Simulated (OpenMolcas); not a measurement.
# [VI4]− (SMILES [I][V-]([I])([I])[I]): a chain of runs

We compute a series of 11 runs (ROHF/ANO-RCC-MB, CASSCF(2,5)/ANO-RCC-VDZ, CASPT2(2,5)/ANO-RCC-VDZ, SC-NEVPT2(2,5)/ANO-RCC-VDZ, MC-PDFT[ftLSDA](2,5)/ANO-RCC-VDZ) of I4V. 

The calculation is run with OpenMolcas 26.06.

1 further run of the same task is left out (set aside as unsound or not needed).

## 1. The system as given

[VI4]− has 5 atoms, charge -1, and is taken as a triplet. As SMILES, `[I][V-]([I])([I])[I]`. Geometry: a GFN2-xTB relaxation, a rough one for these elements and not checked as a minimum.

Bond lengths: V1–I2 2.590 Å, V1–I3 2.590 Å, V1–I4 2.590 Å, V1–I5 2.590 Å. Angles: I2–V1–I3 109.5°, I2–V1–I4 109.5°, I2–V1–I5 109.5°, I3–V1–I4 109.5°, I3–V1–I5 109.5°, I4–V1–I5 109.5°.

## 2. The energy at ROHF/ANO-RCC-MB (DKH2) (run 1)

Contents of step1.input:

```
&GATEWAY
 Coord
 5
 angstrom
 V        0.000150       0.000180      -0.000090
 I        0.010280      -0.016170       2.589810
 I        2.438200       0.010320      -0.872760
 I       -1.228410       2.117390      -0.845220
 I       -1.220210      -2.111720      -0.871740
 Basis=ANO-RCC-MB
 Group=NoSym

&SEWARD

&SCF
 UHF
 Charge=-1
 Spin=3
 PrOrbitals=1 1

&RASSCF
 FileOrb=$Project.UnaOrb
 Spin=3
 Nactel=2 0 0
 Inactive=117
 Ras2=2
 OutOrbitals=Canonical
 OrbListing=NoCore
```

Command:

```bash
$ export MOLCAS_MEM=1860
$ pymolcas step1.input > step1.log
```

Standard output (excerpt; [...] marks lines left out):

```text
--- Start Module: gateway ---
[...]
--- Stop Module: gateway /rc=_RC_ALL_IS_WELL_ ---
[...]
      Basis functions          126
[...]
--- Start Module: scf ---
[...]
       Convergence after  19 Iterations
[...]
::    Total SCF energy                             -29391.8185218319
[...]
      Total spin, S                                     1.0435648030
[...]
--- Stop Module: scf /rc=_RC_ALL_IS_WELL_ ---
[...]
--- Start Module: rasscf ---
[...]
      Number of active orbitals                  2
[...]
      Spin quantum number                      1.0
[...]
      Active orbitals                            2
[...]
      Number of CSFs                             1
[...]
      Number of root(s) required                 1
[...]
      Convergence after 11 iterations
[...]
      printout of CI-coefficients larger than  0.05 for root  1
      energy=  -29391.813189
      conf/sym  11     Coeff  Weight
             1  uu   1.00000 1.00000
      Natural orbitals and occupation numbers for root  1
      sym 1:   1.000000   1.000000
      ************************************************************************************************************************
      *                                                    Final results                                                     *
[...]
::    RASSCF root number  1 Total energy: -29391.81318916
[...]
      Total electronic charge=  236.000000
      Total            charge=   -1.000000
[...]
      Dipole Moment (debye):
      Origin of the operator (angstrom)=   -0.0000   -0.0000    0.0000
                   X=  1.8743E-03               Y=  2.4445E-03               Z= -1.0081E-03           Total=  3.2412E-03
      Center of Charge (angstrom)
[...]
--- Stop Module: rasscf /rc=_RC_ALL_IS_WELL_ ---
[...]
```

Run time: 1.8 min. Hardware: 1 thread of Arm Neoverse V1, shared host; peak memory 0.87 GiB.

## 3. The excited states at CASSCF(2,5)/ANO-RCC-VDZ (DKH2, RICD fitting, 10 states averaged) (run 2)

Contents of step2.input:

```
>>> EXPORT MOLCAS_PRINT=2
&GATEWAY
Coord
5
angstrom
V        0.000150       0.000180      -0.000090
I        0.010280      -0.016170       2.589810
I        2.438200       0.010320      -0.872760
I       -1.228410       2.117390      -0.845220
I       -1.220210      -2.111720      -0.871740
Basis = ANO-RCC-MB
Group = NoSym
&SEWARD
&RASSCF
FileOrb = $CurrDir/step1.RasOrb
Spin = 3
Nactel = 2 0 0
Inactive = 117
Ras2 = 5
CIRoot = 10 10 1
OrbListing = Nothing
>>> COPY $Project.RunFile RUNFIL1
>>> COPY $Project.RasOrb INPORB
&GATEWAY
Coord
5
angstrom
V        0.000150       0.000180      -0.000090
I        0.010280      -0.016170       2.589810
I        2.438200       0.010320      -0.872760
I       -1.228410       2.117390      -0.845220
I       -1.220210      -2.111720      -0.871740
Basis = ANO-RCC-VDZ
Group = NoSym
RICD
&SEWARD
>>> COPY $Project.RunFile RUNFIL2
&EXPBAS
&RASSCF
FileOrb = $Project.ExpOrb
Spin = 3
Nactel = 2 0 0
Inactive = 117
Ras2 = 5
CIRoot = 10 10 1
OrbListing = NoCore
```

Command:

```bash
$ export MOLCAS_MEM=1860
$ pymolcas step2.input > step2.log
```

Standard output:

```text
--- Start Module: gateway ---

                                              &GATEWAY

                       available to each process: 1.9 GB of memory, 1 thread

++    Symmetry information:
      ---------------------

                    Character Table for C1

                             E
                    a        1  x, y, xy, Rz, z, xz, Ry, yz, Rx, I
--

++    Basis set information:
      ----------------------

      Basis set label: V.ANO-RCC...4S3P1D.

      Electronic valence basis set:
      ------------------
      Associated Effective Charge  23.000000 au
      Associated Actual Charge     23.000000 au
      Nuclear Model: Point charge

      Shell  nPrim  nBasis  Cartesian Spherical Contaminant
         s      21       4        X
         p      15       3        X
         d      10       1                 X

      Basis set label: I.ANO-RCC...5S4P2D.

      Electronic valence basis set:
      ------------------
      Associated Effective Charge  53.000000 au
      Associated Actual Charge     53.000000 au
      Nuclear Model: Point charge

      Shell  nPrim  nBasis  Cartesian Spherical Contaminant
         s      22       5        X
         p      19       4        X
         d      13       2                 X
--

++    Molecular structure info:
      -------------------------

                    ************************************************
                    **** Cartesian Coordinates / bohr, angstrom ****
                    ************************************************

     Center  Label                x              y              z                     x              y              z
        1      V1               0.000283       0.000340      -0.000170              0.000150       0.000180      -0.000090
        2      I2               0.019426      -0.030557       4.894032              0.010280      -0.016170       2.589810
        3      I3               4.607530       0.019502      -1.649277              2.438200       0.010320      -0.872760
        4      I4              -2.321358       4.001287      -1.597234             -1.228410       2.117390      -0.845220
        5      I5              -2.305863      -3.990572      -1.647350             -1.220210      -2.111720      -0.871740

                    ***************************************
                    *    InterNuclear Distances / bohr    *
                    ***************************************

               1 V1            2 I2            3 I3            4 I4            5 I5
    1 V1       0.000000
    2 I2       4.894337        0.000000
    3 I3       4.893531        7.991752        0.000000
    4 I4       4.893691        7.991969        7.991672        0.000000
    5 I5       4.894782        7.992394        7.992228        7.992032        0.000000

                    *******************************************
                    *    InterNuclear Distances / angstrom    *
                    *******************************************

               1 V1            2 I2            3 I3            4 I4            5 I5
    1 V1       0.000000
    2 I2       2.589971        0.000000
    3 I3       2.589545        4.229053        0.000000
    4 I4       2.589630        4.229168        4.229011        0.000000
    5 I5       2.590207        4.229393        4.229305        4.229201        0.000000
--

            Nuclear Potential Energy           3105.16148724 au

--- Stop Module: gateway /rc=_RC_ALL_IS_WELL_ ---

--- Start Module: seward ---

                                              &SEWARD

                       available to each process: 1.9 GB of memory, 1 thread

               SEWARD will generate:
                  Multipole Moment integrals up to order  2
                  Kinetic Energy integrals
                  Nuclear Attraction integrals (point charge)
                  One-Electron Hamiltonian integrals
                  Velocity integrals
                  Relativistic Douglas-Kroll-Hess integrals:
                    - Parametrization         : EXP
                    - DKH order of Hamiltonian: 2
                    - DKH order of Properties : 0
                         - multipole moment operators
                         - electric potential operators
                         - contact operators
                  Orbital angular momentum around ( -0.0000  -0.0000   0.0000 )
                  Velocity quadrupole around ( -0.0000  -0.0000   0.0000 )
                  Atomic mean-field integrals
                  Two-Electron Repulsion integrals

                   Integrals are discarded if absolute value <: 1.00E-14
                   Integral cutoff threshold is set to       <: 1.00E-16

            Nuclear Potential Energy           3105.16148724 au

      Basis set specifications :
      Symmetry species         a
      Basis functions          126

--- Stop Module: seward /rc=_RC_ALL_IS_WELL_ ---
--- Module seward spent 1 minute 10 seconds ---

--- Start Module: rasscf ---

                                              &RASSCF

                       available to each process: 1.9 GB of memory, 1 thread

      Header of the ONEINT file:
      --------------------------

      OrdInt status: non-squared

[... 78 lines left out ...]
                                         RASSCF iterations: Energy and convergence statistics
[... 21 lines left out ...]
      printout of CI-coefficients larger than  0.05 for root  1
[... 6 lines left out ...]
      printout of CI-coefficients larger than  0.05 for root  2
[... 8 lines left out ...]
      printout of CI-coefficients larger than  0.05 for root  3
[... 8 lines left out ...]
      printout of CI-coefficients larger than  0.05 for root  4
[... 8 lines left out ...]
      printout of CI-coefficients larger than  0.05 for root  5
[... 8 lines left out ...]
      printout of CI-coefficients larger than  0.05 for root  6
[... 8 lines left out ...]
      printout of CI-coefficients larger than  0.05 for root  7
[... 8 lines left out ...]
      printout of CI-coefficients larger than  0.05 for root  8
[... 8 lines left out ...]
      printout of CI-coefficients larger than  0.05 for root  9
[... 8 lines left out ...]
      printout of CI-coefficients larger than  0.05 for root 10
[... 8 lines left out ...]
      Natural orbitals and occupation numbers for root  1
[... 8 lines left out ...]
      Natural orbitals and occupation numbers for root  4
[... 8 lines left out ...]
      Natural orbitals and occupation numbers for root  7
[... 8 lines left out ...]
      Natural orbitals and occupation numbers for root 10
[... 10 lines left out ...]
      RASSCF energy for state 10                 -29391.73199609
[... 13 lines left out ...]
::    RASSCF root number  2 Total energy: -29391.78771596
[... 2 lines left out ...]
::    RASSCF root number  5 Total energy: -29391.77037994
[... 2 lines left out ...]
::    RASSCF root number  8 Total energy: -29391.73202120
[... 2 lines left out ...]
      Von Neumann Entropy (Root   1) =  1.00000
[... 224 lines left out ...]
      Dipole Moment (debye):
[... 364 lines left out ...]
      Von Neumann Entropy (Root   4) =  1.83933
[... 225 lines left out ...]
      Dipole Moment (debye):
[... 366 lines left out ...]
      Von Neumann Entropy (Root   7) =  1.44373
[... 225 lines left out ...]
      Dipole Moment (debye):
[... 365 lines left out ...]
      Von Neumann Entropy (Root  10) =  1.52269
[... 198 lines left out ...]
      Natural orbitals for root   2 are written to the RASORB.2 file
[... 2 lines left out ...]
      Natural orbitals for root   5 are written to the RASORB.5 file
[... 2 lines left out ...]
      Natural orbitals for root   8 are written to the RASORB.8 file
[... 2 lines left out ...]
      Spin density orbitals for root   1 are written to the SPDORB.1 file
[... 2 lines left out ...]
      Spin density orbitals for root   4 are written to the SPDORB.4 file
[... 2 lines left out ...]
      Spin density orbitals for root   7 are written to the SPDORB.7 file
[... 2 lines left out ...]
      Spin density orbitals for root  10 are written to the SPDORB.10 file
[... 246 lines left out ...]
                                         RASSCF iterations: Energy and convergence statistics
[... 21 lines left out ...]
      printout of CI-coefficients larger than  0.05 for root  1
[... 27 lines left out ...]
      Dipole Moment (debye):
[... 372 lines left out ...]
      Von Neumann Entropy (Root   3) =  1.42484
[... 232 lines left out ...]
      Dipole Moment (debye):
[... 373 lines left out ...]
      Von Neumann Entropy (Root   6) =  1.77645
[... 232 lines left out ...]
      Dipole Moment (debye):
[... 372 lines left out ...]
      Von Neumann Entropy (Root   9) =  1.84311
[... 232 lines left out ...]
      Dipole Moment (debye):
[... 83 lines left out ...]
      NBO located      1.000 non-bonded electrons on atom I2
      NBO located      1.000 non-bonded electrons on atom I2
      NBO located      1.000 non-bonded electrons on atom I2
      NBO located      1.000 non-bonded electrons on atom I2
      NBO located      1.000 non-bonded electrons on atom I2
      NBO located      1.000 non-bonded electrons on atom I2
      NBO located      1.000 non-bonded electrons on atom I2
      NBO located      1.000 non-bonded electrons on atom I2
      NBO located      1.000 non-bonded electrons on atom I2
      NBO located      0.965 non-bonded electrons on atom I3
      NBO located      1.007 non-bonded electrons on atom I3
      NBO located      0.998 non-bonded electrons on atom I3
      NBO located      0.998 non-bonded electrons on atom I3
      NBO located      1.000 non-bonded electrons on atom I3
      NBO located      1.000 non-bonded electrons on atom I3
      NBO located      1.000 non-bonded electrons on atom I3
      NBO located      1.000 non-bonded electrons on atom I3
      NBO located      1.000 non-bonded electrons on atom I3
      NBO located      1.000 non-bonded electrons on atom I3
      NBO located      1.000 non-bonded electrons on atom I3
      NBO located      1.000 non-bonded electrons on atom I3
      NBO located      1.000 non-bonded electrons on atom I3
      NBO located      1.000 non-bonded electrons on atom I3
      NBO located      1.000 non-bonded electrons on atom I3
      NBO located      1.000 non-bonded electrons on atom I3
      NBO located      1.000 non-bonded electrons on atom I3
      NBO located      1.000 non-bonded electrons on atom I3
      NBO located      1.000 non-bonded electrons on atom I3
      NBO located      1.000 non-bonded electrons on atom I3
      NBO located      1.000 non-bonded electrons on atom I3
      NBO located      1.000 non-bonded electrons on atom I3
      NBO located      1.000 non-bonded electrons on atom I3
      NBO located      1.000 non-bonded electrons on atom I3
      NBO located      1.000 non-bonded electrons on atom I3
      NBO located      0.993 non-bonded electrons on atom I4
      NBO located      1.003 non-bonded electrons on atom I4
      NBO located      0.998 non-bonded electrons on atom I4
      NBO located      0.999 non-bonded electrons on atom I4
      NBO located      1.000 non-bonded electrons on atom I4
      NBO located      1.000 non-bonded electrons on atom I4
      NBO located      1.000 non-bonded electrons on atom I4
      NBO located      1.000 non-bonded electrons on atom I4
      NBO located      1.000 non-bonded electrons on atom I4
      NBO located      1.000 non-bonded electrons on atom I4
      NBO located      1.000 non-bonded electrons on atom I4
      NBO located      1.000 non-bonded electrons on atom I4
      NBO located      1.000 non-bonded electrons on atom I4
      NBO located      1.000 non-bonded electrons on atom I4
      NBO located      1.000 non-bonded electrons on atom I4
      NBO located      1.000 non-bonded electrons on atom I4
      NBO located      1.000 non-bonded electrons on atom I4
      NBO located      1.000 non-bonded electrons on atom I4
      NBO located      1.000 non-bonded electrons on atom I4
      NBO located      1.000 non-bonded electrons on atom I4
      NBO located      1.000 non-bonded electrons on atom I4
      NBO located      1.000 non-bonded electrons on atom I4
      NBO located      1.000 non-bonded electrons on atom I4
      NBO located      1.000 non-bonded electrons on atom I4
      NBO located      0.991 non-bonded electrons on atom I5
      NBO located      1.002 non-bonded electrons on atom I5
      NBO located      0.998 non-bonded electrons on atom I5
      NBO located      0.999 non-bonded electrons on atom I5
      NBO located      1.000 non-bonded electrons on atom I5
      NBO located      1.000 non-bonded electrons on atom I5
      NBO located      1.000 non-bonded electrons on atom I5
      NBO located      1.000 non-bonded electrons on atom I5
      NBO located      1.000 non-bonded electrons on atom I5
      NBO located      1.000 non-bonded electrons on atom I5
      NBO located      1.000 non-bonded electrons on atom I5
      NBO located      1.000 non-bonded electrons on atom I5
      NBO located      1.000 non-bonded electrons on atom I5
      NBO located      1.000 non-bonded electrons on atom I5
      NBO located      1.000 non-bonded electrons on atom I5
      NBO located      1.000 non-bonded electrons on atom I5
      NBO located      1.000 non-bonded electrons on atom I5
      NBO located      1.000 non-bonded electrons on atom I5
      NBO located      1.000 non-bonded electrons on atom I5
      NBO located      1.000 non-bonded electrons on atom I5
      NBO located      1.000 non-bonded electrons on atom I5
      NBO located      1.000 non-bonded electrons on atom I5
      NBO located      1.000 non-bonded electrons on atom I5
      NBO located      1.000 non-bonded electrons on atom I5
      The remaining   12.279 electrons are to be considered as diffuse
--

--

      Average orbitals are written to the RASORB file
      Natural orbitals for root   1 are written to the RASORB.1 file
      Natural orbitals for root   2 are written to the RASORB.2 file
      Natural orbitals for root   3 are written to the RASORB.3 file
      Natural orbitals for root   4 are written to the RASORB.4 file
      Natural orbitals for root   5 are written to the RASORB.5 file
      Natural orbitals for root   6 are written to the RASORB.6 file
      Natural orbitals for root   7 are written to the RASORB.7 file
      Natural orbitals for root   8 are written to the RASORB.8 file
      Natural orbitals for root   9 are written to the RASORB.9 file
      Natural orbitals for root  10 are written to the RASORB.10 file
      Spin density orbitals for root   1 are written to the SPDORB.1 file
      Spin density orbitals for root   2 are written to the SPDORB.2 file
      Spin density orbitals for root   3 are written to the SPDORB.3 file
      Spin density orbitals for root   4 are written to the SPDORB.4 file
      Spin density orbitals for root   5 are written to the SPDORB.5 file
      Spin density orbitals for root   6 are written to the SPDORB.6 file
      Spin density orbitals for root   7 are written to the SPDORB.7 file
      Spin density orbitals for root   8 are written to the SPDORB.8 file
      Spin density orbitals for root   9 are written to the SPDORB.9 file
      Spin density orbitals for root  10 are written to the SPDORB.10 file

--- Stop Module: rasscf /rc=_RC_ALL_IS_WELL_ ---
           step2.rasscf.molden.7 step2.rasscf.molden.8 step2.rasscf.molden.9 step2.rasscf.molden.10 step2.LoProp.molden step2.RasOrb step2.RasOrb.1 step2.RasOrb.2 step2.RasOrb.3
           step2.RasOrb.4 step2.RasOrb.5 step2.RasOrb.6 step2.RasOrb.7 step2.RasOrb.8 step2.RasOrb.9 step2.RasOrb.10 step2.rasscf.h5 step2.SpdOrb.1 step2.SpdOrb.2 step2.SpdOrb.3
           step2.SpdOrb.4 step2.SpdOrb.5 step2.SpdOrb.6 step2.SpdOrb.7 step2.SpdOrb.8 step2.SpdOrb.9 step2.SpdOrb.10 xmldump
--- Module rasscf spent 47 seconds ---

.##################.
.# Happy landing! #.
.##################.

    Timing: Wall=162.60 User=150.39 System=9.36
```

Wall time 2.7 min (1 thread of Arm Neoverse V1, shared host); peak memory 0.87 GiB.

The roots found:

```csv
excited state,energy (eV)
1,0.602
2,0.602
3,0.602
4,1.047
5,1.047
6,1.047
7,2.359
8,2.360
9,2.360
```

## 4. A calculation of the kind “magnetism” at CASSCF(2,5)/ANO-RCC-VDZ (DKH2, RICD fitting, multiplet size 3, 10 states averaged, second multiplicity 1, second roots 5) (run 3)

Contents of step3.input:

```
* I4V CASSCF
>>> EXPORT MOLCAS_PRINT=2
&GATEWAY
Coord
5
angstrom
V        0.000150       0.000180      -0.000090
I        0.010280      -0.016170       2.589810
I        2.438200       0.010320      -0.872760
I       -1.228410       2.117390      -0.845220
I       -1.220210      -2.111720      -0.871740
Basis
ANO-RCC-VDZ
Group
NoSym
RICD
AMFI
AngMom
0.0 0.0 0.0
&SEWARD
&RASSCF
FileOrb
$CurrDir/step2.RasOrb
Spin
3
Nactel
2 0 0
Inactive
117
Ras2
5
CIRoot
10 10 1
OrbListing
NoCore
>>> COPY $Project.JobIph JOB001
&RASSCF
FileOrb
$CurrDir/step2.RasOrb
Spin
1
Nactel
2 0 0
Inactive
117
Ras2
5
CIRoot
5 5 1
OrbListing
NoCore
>>> COPY $Project.JobIph JOB002
&RASSI
NrOfJobIphs
2 all
SpinOrbit
MEES
EPRG
1.0
Properties
3
'ANGMOM' 1
'ANGMOM' 2
'ANGMOM' 3
&SINGLE_ANISO
MLTP
1
3
TINT
0 300 7
```

Command:

```bash
$ export MOLCAS_MEM=1860
$ pymolcas step3.input > step3.log
```

Standard output (excerpt; [...] marks lines left out):

```text
[...]
      Basis functions          151
[...]
      Number of active orbitals                  5
[...]
      Spin quantum number                      1.0
[...]
      Active orbitals                            5
[...]
      Number of CSFs                            10
[...]
      Number of root(s) required                10
[...]
      Convergence after  4 iterations
[...]
      Natural orbitals and occupation numbers for root  1
      sym 1:   1.000000   0.000000   0.000000   0.000000   1.000000
      Natural orbitals and occupation numbers for root  2
      sym 1:   0.788014  -0.000000   0.211986   0.788014   0.211986
      Natural orbitals and occupation numbers for root  3
      sym 1:   0.086545   0.913455   0.086545  -0.000000   0.913455
[...]
::    RASSCF root number  1 Total energy: -29391.88781069
::    RASSCF root number  2 Total energy: -29391.86567981
[...]
      Total electronic charge=  236.000000
      Total            charge=   -1.000000
[...]
::    SO-RASSI State   32     Total energy:  -29391.80078655044781
::    SO-RASSI State   33     Total energy:  -29391.80077684088974
::    SO-RASSI State   34     Total energy:  -29391.80075906651837
::    SO-RASSI State   35     Total energy:  -29391.80075708429649
[...]
```

It took 82 s on 1 thread of Arm Neoverse V1, shared host; peak memory 0.33 GiB.

Runs 4 to 10 aren't shown in full; the table further down has their settings and results.

(Part 1 of 2 ends here.)
